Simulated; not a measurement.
# ZnO (flat sheet): the cost of one run

Computed with an electronic-structure code (DFT PBE, scalar-relativistic, plane waves, PAW, unless a step's input says otherwise).

### Step 1. The structure to begin with

Symmetry: P-6m2, No. 187, hexagonal system. The conventional cell has a = 3.061 Å, b = 3.061 Å, c = 18.000 Å, α = 90.00°, β = 90.00°, γ = 120.00°. Zn (site symmetry -6m2) has 3 O at 1.77 Å as nearest neighbours. O (site symmetry -6m2) has 3 Zn at 1.77 Å as nearest neighbours.

As a file:

```
CELL_PARAMETERS angstrom
3.06088 0.00000 0.00000
-1.53044 2.65080 0.00000
0.00000 0.00000 18.00000
ATOMIC_POSITIONS crystal
Zn 0.33333 0.66667 0.50000
O 0.66667 0.33333 0.50000
```

(A quick probe on a coarse mesh, which set the mesh and smearing, is not shown.)

### Step 3. Relaxing cell and atoms

input.yaml

```yaml
crystal:
  lattice:
    - [3.06088, 0.0, 0.0]
    - [-1.53044, 2.6508, 0.0]
    - [0.0, 0.0, 18.0]
  atoms:
    - { symbol: Zn, position: [0.33333333, 0.66666667, 0.5] }
    - { symbol: O, position: [0.66666667, 0.33333333, 0.5] }
  periodic: [true, true, false]
basis:
  ecutwfc: 420
kpoints:
  mp_grid: { grid: [12, 12, 1] }
hamiltonian:
  xc: pbe
scf:
  occupations: { method: gaussian, width: 0.02 }
output:
  forces: true
  stress: true
  eigenvalues: true
  write_density: true
  write_potential: true
  elf: true
  volumetric_format: npy
relax:
  adjacent_minimum: "off"
  f_tol: 0.005
  max_steps: 80
  cell: { stress_2d_tol: 0.02 }
```

On the command line:

```sh
> dft run input.yaml --threads 4 --pin off --max-ram 9216MiB --backend cpu --events-out ev --progress --plain --runs-dir out
```

What time and memory should one allow on 4 threads of Intel Xeon 6975P-C (Granite Rapids), shared host?

About 13 s, with a peak of 0.53 GiB.
